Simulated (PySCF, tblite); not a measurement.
# CrF₃ (quartet): changes of charge

Aim: compute the changes of charge of CrF₃ (quartet) (`[F][Cr]([F])[F]`).

Programs: tblite 0.8.0 and PySCF 2.14.0, with routines of our own; each step states its level. All values are computed. Atoms count from 0.

## 1. The starting structure

4 atoms, charge 0, multiplicity 4; geometry from: start built from the parent or by distance geometry.

## 2. Relaxing the molecule with GFN2-xTB

Job settings and geometry (Å):

```
{"job": {"kind": "relax", "xc": "GFN2-xTB", "basis": "xTB"}, "charge": 0, "multiplicity": 4}
Cr     0.016100    -0.006200    -0.004200
F      1.699000    -0.017200    -0.011100
F     -0.814800     1.486100    -0.013400
F     -0.879900    -1.453200    -0.017100
```

Command:

```bash
$ OMP_NUM_THREADS=1 python redox_run.py task.json out
```

The driver reads the jobs from task.json and runs them one after another.

Output:

```text
step      E/eV     max force
  0    -445.03767    0.546
  1    -445.04336    0.263
  2    -445.04580    0.126
  3    -445.04629    0.077
  4    -445.04652    0.038
  5    -445.04658    0.028
  6    -445.04664    0.035
  7    -445.04671    0.044
  8    -445.04677    0.032
  9    -445.04679    0.017
 10    -445.04680    0.012
 11    -445.04681    0.013
 12    -445.04682    0.013
 13    -445.04682    0.007
```

Step by step:

| step | energy from step 0 (eV) | largest force (eV/Å) |
| --- | --- | --- |
| 0 | 0.0000 | 0.5455 |
| 1 | -0.0057 | 0.2626 |
| 2 | -0.0081 | 0.1264 |
| 3 | -0.0086 | 0.0772 |
| 4 | -0.0088 | 0.0381 |
| 5 | -0.0089 | 0.0285 |
| 6 | -0.0090 | 0.0351 |
| 7 | -0.0090 | 0.0439 |
| 8 | -0.0091 | 0.0324 |
| 9 | -0.0091 | 0.0169 |
| 10 | -0.0091 | 0.0124 |
| 11 | -0.0091 | 0.0135 |
| 12 | -0.0092 | 0.0125 |
| 13 | -0.0092 | 0.0071 |

Close pairs (by a distance rule), those that changed most:

```csv
bond,before (Å),after (Å),change (Å)
Cr0–F1,1.683,1.711,+0.028
Cr0–F3,1.702,1.711,+0.009
Cr0–F2,1.708,1.711,+0.002
```

The next job starts from the end point, and lists it.

## 3. Harmonic vibrations with GFN2-xTB

Job settings and geometry (Å):

```
{"job": {"kind": "ir", "xc": "GFN2-xTB", "basis": "xTB"}, "charge": 0, "multiplicity": 4}
Cr     0.004994     0.002349    -0.011409
F      1.715700    -0.027706    -0.008670
F     -0.823848     1.498667    -0.010991
F     -0.876378    -1.463765    -0.014638
```

Output:

```text
mode    cm-1     km/mol
  1     191.2     14.40
  2     191.3     14.40
  3     238.2     46.64
  4     521.8      0.00
  5     623.8    123.78
  6     624.3    123.83
ZPE 14.300  H(298)-E 29.874  G(298)-E -60.373 kJ/mol  S 302.69 J/(mol K)
```

The strongest bands and the atoms that carry them (share of the mass-weighted mode):

```csv
cm⁻¹,km/mol,atoms
191,14.4,"F2 38 %, F3 38 %, Cr0 17 %"
191,14.4,"F1 49 %, F2 17 %, F3 17 %, Cr0 17 %"
238,46.6,"Cr0 52 %, F3 16 %, F2 16 %, F1 16 %"
624,123.8,"F1 42 %, Cr0 35 %, F3 15 %"
624,123.8,"F2 36 %, Cr0 35 %, F3 28 %"
```

## 4. Geometry optimisation at PBE-D3(BJ)/def2-SVP

Job settings and geometry (Å):

```
{"job": {"xc": "PBE", "basis": "def2-SVP", "d3": "d3bj", "grid": 1, "kind": "geom"}, "charge": 0, "multiplicity": 4}
Cr     0.004994     0.002349    -0.011409
F      1.715700    -0.027706    -0.008670
F     -0.823848     1.498667    -0.010991
F     -0.876378    -1.463765    -0.014638
```

Output:

```text
step   0  E = -1343.24936901  max force = 0.003895
step   1  E = -1343.24941941  max force = 0.002684
step   2  E = -1343.24946232  max force = 0.000239
step   3  E = -1343.24945206  max force = 0.000519
step   4  E = -1343.24946207  max force = 0.000087
optimisation converged
```

Wall time 37 s (1 thread of Intel Xeon Platinum 8259CL at 2.50GHz, shared host).

Relaxation path:

| step | energy from step 0 (eV) | largest force component (eV/Å) |
| --- | --- | --- |
| 0 | 0.0000 | 0.2003 |
| 1 | -0.0014 | 0.1380 |
| 2 | -0.0025 | 0.0123 |
| 3 | -0.0023 | 0.0267 |
| 4 | -0.0025 | 0.0045 |

Distances of close pairs at the start and the end, largest changes first:

```csv
bond,before (Å),after (Å),change (Å)
Cr0–F2,1.711,1.718,+0.007
Cr0–F3,1.711,1.717,+0.007
Cr0–F1,1.711,1.717,+0.006
```

The next job starts from the end point, and lists it.

```csv
at the end point,value
point group (found at 0.08 Å tolerance),D3h
"rotational constants (GHz, main isotopes)","6.029, 5.998, 3.007"
dipole moment (D),0.01
⟨S²⟩,3.773
```

## 5. Single point (CrF₃ (quartet)): PBE0-D3(BJ)/ma-def2-SVP

Geometry: PBE-D3(BJ)/def2-SVP.

Job settings and geometry (Å):

```
{"job": {"kind": "sp", "xc": "PBE0", "basis": "ma-def2-SVP", "d3": "d3bj", "grid": 2}, "charge": 0, "multiplicity": 4}
Cr     0.003724     0.002245    -0.011367
F      1.720659     0.000798    -0.003396
F     -0.850400     1.492300    -0.015728
F     -0.853446    -1.485975    -0.015241
```

Output:

```text
coarse grid: 23352 points
cycle   1  E = -1343.1925014669  dE = -3.165e-01  |g| = 4.483e-01  |ddm| = 2.180e+00
cycle   2  E = -1342.9347666374  dE =  2.577e-01  |g| = 9.970e-01  |ddm| = 7.974e-01
cycle   3  E = -1343.2435178808  dE = -3.088e-01  |g| = 1.936e-01  |ddm| = 6.714e-01
cycle   4  E = -1343.2622671579  dE = -1.875e-02  |g| = 3.140e-02  |ddm| = 2.407e-01
cycle   5  E = -1343.2630097824  dE = -7.426e-04  |g| = 4.799e-03  |ddm| = 4.182e-02
cycle   6  E = -1343.2630711417  dE = -6.136e-05  |g| = 2.006e-03  |ddm| = 1.615e-02
cycle   7  E = -1343.2630788762  dE = -7.735e-06  |g| = 1.797e-03  |ddm| = 6.819e-03
final grid: 48072 points
cycle   8  E = -1343.2628086650  dE =  3.786e-06  |g| = 3.831e-03  |ddm| = 3.622e-03
cycle   9  E = -1343.2627889707  dE =  1.969e-05  |g| = 8.333e-03  |ddm| = 7.655e-03
cycle  10  E = -1343.2628138787  dE = -2.491e-05  |g| = 5.581e-04  |ddm| = 5.337e-03
cycle  11  E = -1343.2628139987  dE = -1.200e-07  |g| = 8.950e-05  |ddm| = 4.280e-04
cycle  12  E = -1343.2628140099  dE = -1.113e-08  |g| = 3.009e-05  |ddm| = 2.411e-04
cycle  13  E = -1343.2628140106  dE = -7.433e-10  |g| = 7.427e-06  |ddm| = 5.466e-05
converged SCF energy = -1343.2628140106
```

Wall time 21 s (1 thread of Intel Xeon Platinum 8259CL at 2.50GHz, shared host).

## 6. Single point (CrF3+ (triplet)): PBE0-D3(BJ)/ma-def2-SVP

Geometry: PBE-D3(BJ)/def2-SVP, that of another charge or spin state.

Job settings and geometry (Å):

```
{"job": {"kind": "sp", "xc": "PBE0", "basis": "ma-def2-SVP", "d3": "d3bj", "grid": 2}, "charge": 1, "multiplicity": 3}
Cr     0.003724     0.002245    -0.011367
F      1.720659     0.000798    -0.003396
F     -0.850400     1.492300    -0.015728
F     -0.853446    -1.485975    -0.015241
```

Output:

```text
final grid: 48072 points
cycle   1  E = -1342.8154905621  dE =  5.304e-07  |g| = 1.270e-03  |ddm| = 1.049e-03
cycle   2  E = -1342.8154806822  dE =  9.880e-06  |g| = 5.237e-03  |ddm| = 3.860e-03
cycle   3  E = -1342.8154911816  dE = -1.050e-05  |g| = 8.552e-05  |ddm| = 3.095e-03
cycle   4  E = -1342.8154911841  dE = -2.497e-09  |g| = 3.768e-05  |ddm| = 7.768e-05
converged SCF energy = -1342.8154911841
```

It took 36 s on 1 thread of Intel Xeon Platinum 8259CL at 2.50GHz, shared host.

## 7. Relaxing the molecule with GFN2-xTB

This step treats CrF3+ (triplet).

Job settings and geometry (Å):

```
{"job": {"kind": "relax", "xc": "GFN2-xTB", "basis": "xTB"}, "charge": 1, "multiplicity": 3}
Cr     0.020000    -0.003900    -0.016600
F      1.709900     0.009500    -0.026400
F     -0.833000     1.484700    -0.012500
F     -0.855900    -1.471400    -0.035800
```

Output:

```text
step      E/eV     max force
  0    -429.22990    1.533
  1    -429.30828    1.218
  2    -429.41304    1.010
  3    -429.44043    0.951
  4    -429.48937    0.725
  5    -429.52528    1.017
  6    -429.56861    0.961
  7    -429.59942    0.498
  8    -429.60667    0.093
  9    -429.60696    0.026
 10    -429.60700    0.016
 11    -429.60701    0.016
 12    -429.60707    0.023
 13    -429.60711    0.020
 14    -429.60713    0.014
 15    -429.60714    0.012
 16    -429.60715    0.011
 17    -429.60716    0.009
```

Along the way:

```csv
step,energy from step 0 (eV),largest force (eV/Å)
0,0.0000,1.5326
1,-0.0784,1.2184
2,-0.1831,1.0101
3,-0.2105,0.9505
4,-0.2595,0.7245
5,-0.2954,1.0171
6,-0.3387,0.9608
7,-0.3695,0.4983
8,-0.3768,0.0930
9,-0.3771,0.0262
10,-0.3771,0.0159
11,-0.3771,0.0159
12,-0.3772,0.0226
13,-0.3772,0.0196
14,-0.3772,0.0140
15,-0.3772,0.0122
16,-0.3773,0.0115
17,-0.3773,0.0093
```

Distances of close pairs at the start and the end, largest changes first:

```
  bond  before (Å)  after (Å)  change (Å)
Cr0–F3       1.709      1.584      -0.125
Cr0–F1       1.690      1.584      -0.106
Cr0–F2       1.716      1.702      -0.014
```

The end geometry stands in the next job.

## 8. Infrared spectrum with GFN2-xTB

Job settings and geometry (Å):

```
{"job": {"kind": "ir", "xc": "GFN2-xTB", "basis": "xTB"}, "charge": 1, "multiplicity": 3}
Cr     0.101269    -0.153173    -0.023358
F      1.651181     0.172972    -0.023147
F     -0.745485     1.322839    -0.012275
F     -0.965960    -1.323724    -0.032660
```

Output:

```text
mode    cm-1     km/mol
  1     151.2     16.45
  2     222.5     21.88
  3     222.6     63.20
  4     584.9     15.35
  5     682.3     22.72
  6     825.3     76.91
ZPE 16.083  H(298)-E 31.390  G(298)-E -60.182 kJ/mol  S 307.14 J/(mol K)
```

The strongest bands and the atoms that carry them (share of the mass-weighted mode):

| cm⁻¹ | km/mol | atoms |
| --- | --- | --- |
| 151 | 16.4 | F2 51 %, F1 18 %, F3 17 %, Cr0 15 % |
| 222 | 21.9 | F3 35 %, F1 34 %, Cr0 24 % |
| 223 | 63.2 | Cr0 51 %, F1 21 %, F3 21 % |
| 585 | 15.3 | F2 70 %, Cr0 16 % |
| 682 | 22.7 | F3 41 %, F1 41 %, Cr0 12 % |
| 825 | 76.9 | Cr0 37 %, F1 32 %, F3 31 % |

## 9. Relaxing the molecule at PBE-D3(BJ)/def2-SVP

This step treats CrF₃+ (triplet).

Job settings and geometry (Å):

```
{"job": {"xc": "PBE", "basis": "def2-SVP", "d3": "d3bj", "grid": 1, "kind": "geom"}, "charge": 1, "multiplicity": 3}
Cr     0.101269    -0.153173    -0.023358
F      1.651181     0.172972    -0.023147
F     -0.745485     1.322839    -0.012275
F     -0.965960    -1.323724    -0.032660
```

Output:

```text
step   0  E = -1342.85230571  max force = 0.063581
step   1  E = -1342.86019488  max force = 0.029753
step   2  E = -1342.86301589  max force = 0.013014
step   3  E = -1342.86365689  max force = 0.005612
step   4  E = -1342.86374441  max force = 0.003535
step   5  E = -1342.86384128  max force = 0.000793
step   6  E = -1342.86385615  max force = 0.000338
optimisation converged
```

It took 68 s on 1 thread of Intel Xeon Platinum 8259CL at 2.50GHz, shared host.

Along the way:

```
step  energy from step 0 (eV)  largest force component (eV/Å)
   0                   0.0000                          3.2695
   1                  -0.2147                          1.5300
   2                  -0.2914                          0.6692
   3                  -0.3089                          0.2886
   4                  -0.3113                          0.1818
   5                  -0.3139                          0.0408
   6                  -0.3143                          0.0174
```

Close pairs (by a distance rule), those that changed most:

```
  bond  before (Å)  after (Å)  change (Å)
Cr0–F3       1.584      1.659      +0.075
Cr0–F1       1.584      1.645      +0.061
Cr0–F2       1.702      1.659      -0.043
```

The next job starts from the end point, and lists it.

```
                         at the end point                value
  point group (found at 0.08 Å tolerance)                  C2v
rotational constants (GHz, main isotopes)  7.281, 5.855, 3.245
                                     ⟨S²⟩                2.023
```

(Part 1 of 2 ends here.)
